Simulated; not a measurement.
**KSc3: a trial structure relaxed**

Where does KSc3 go from the start given, Ni3Sn (D0_19) type (P6_3/mmc, No. 194)?

Method: DFT PBE, scalar-relativistic, plane waves, PAW.

1 further run of the same task is left out (it didn't finish).

## 1. Starting point

Symmetry: P6_3/mmc, No. 194, hexagonal system. The conventional cell has a = 6.511 Å, b = 6.511 Å, c = 5.226 Å, α = 90.00°, β = 90.00°, γ = 120.00°. K (site symmetry -6m2) is surrounded by 12 Sc at 3.22 to 3.26 Å. Around Sc (site symmetry mm2) lie 4 K at 3.22 to 3.26 Å and 8 Sc at 3.22 to 3.26 Å.

As a file:

```cif
data_structure
_symmetry_space_group_name_H-M 'P6_3/mmc'
_symmetry_Int_Tables_number 194
_cell_length_a 6.5108
_cell_length_b 6.5108
_cell_length_c 5.2259
_cell_angle_alpha 90.000
_cell_angle_beta 90.000
_cell_angle_gamma 120.000
_cell_volume 191.85
loop_
_atom_site_label
_atom_site_type_symbol
_atom_site_symmetry_multiplicity
_atom_site_Wyckoff_symbol
_atom_site_fract_x
_atom_site_fract_y
_atom_site_fract_z
_atom_site_occupancy
K1 K 2 c 0.33333 0.66667 0.25000 1
Sc1 Sc 6 h 0.83300 0.66600 0.25000 1
```

## 2. Probe: one point at the start

File input.yaml:

```yaml
crystal:
  lattice:
    - [6.5107761387, 0.0, 0.0]
    - [-3.2553880694, 5.6384975345, 0.0]
    - [0.0, 0.0, 5.225902414]
  atoms:
    - { symbol: K, position: [0.3333333333, 0.6666666667, 0.25] }
    - { symbol: K, position: [0.6666666667, 0.3333333333, 0.75] }
    - { symbol: Sc, position: [0.833, 0.666, 0.25] }
    - { symbol: Sc, position: [0.167, 0.833, 0.75] }
    - { symbol: Sc, position: [0.334, 0.167, 0.25] }
    - { symbol: Sc, position: [0.167, 0.334, 0.75] }
    - { symbol: Sc, position: [0.833, 0.167, 0.25] }
    - { symbol: Sc, position: [0.666, 0.833, 0.75] }
basis:
  ecutwfc: 420
kpoints:
  mp_grid: { grid: [3, 3, 4] }
hamiltonian:
  xc: pbe
scf:
  occupations: { method: gaussian, width: 0.1 }
  lower_state_search: "off"
output:
  forces: true
  stress: true
  eigenvalues: true
```

The run is started by

```sh
> dft run input.yaml --threads 1 --pin off --max-ram 2560MiB --backend cpu --events-out ev --progress --plain --runs-dir out
```

The log of the run (excerpt; [...] marks lines left out):

```text
Warning: RAYON_NUM_THREADS=1 ignored (pool sized by the plan → 1); use --threads N
[...]
Pseudopotentials: kind: paw
Pseudopotential: K, paw, valence charge 9, recommended cutoff 420 eV (normal), K.paw
Pseudopotential: Sc, paw, valence charge 11, recommended cutoff 420 eV (normal), Sc.paw
Functional definition: PBE
[...]
Crystal: 8 atoms, lattice volume = 191.848 Å³
Basis set: ecut = 420 eV, 3737 PW (Γ), exchange–correlation on 90×90×72 points (8 copies of the dense FFT grid, shifted against one another)
Bands: 51, of which v1, the nominal top of the filled ones, is band 42 counted from 1 (41 counted from 0)
Symmetry: 24 space group operations
Space group: P63/mmc (ITA 194), of the structure as read, at distance tolerance 5.8e-5 Å
[...]
Entropy (-TS):   -0.094005 eV (-11.751 meV/atom)
Fermi energy:    9.462655 eV
[...]
--- Forces (eV/Å), atoms counted from 1 ---
  atom   1  K      0.00000000    -0.00000000     0.00000000
  atom   2  K      0.00000000     0.00000000    -0.00000000
  atom   3  Sc    -0.00000000     0.59646574    -0.00000000
  atom   4  Sc    -0.51655449     0.29823287     0.00000000
  atom   5  Sc    -0.51655449    -0.29823287    -0.00000000
  atom   6  Sc     0.00000000    -0.59646574     0.00000000
  atom   7  Sc     0.51655449    -0.29823287    -0.00000000
  atom   8  Sc     0.51655449     0.29823287     0.00000000
[...]
--- Stress (GPa, compression-positive) ---
        9.137241       0.000000       0.000000
        0.000000       9.137241      -0.000000
        0.000000      -0.000000       8.896937
  P = ⅓ Tr σ = 9.0571 GPa (90.571 kbar)
--- Band table (eV; the first three rows and the last of 9) ---
[...]
```

Run time: 3.1 s. Hardware: 1 thread of Intel Xeon 6975P-C (Granite Rapids), shared host; peak memory 0.49 GiB.

Read-out: pressure 9.1 GPa, largest force 0.60 eV/Å, gap on this mesh none (metal). With stress or forces this large, a rough relaxation on a coarse mesh goes ahead of the careful one.

(Continued in part 2 of 3.)
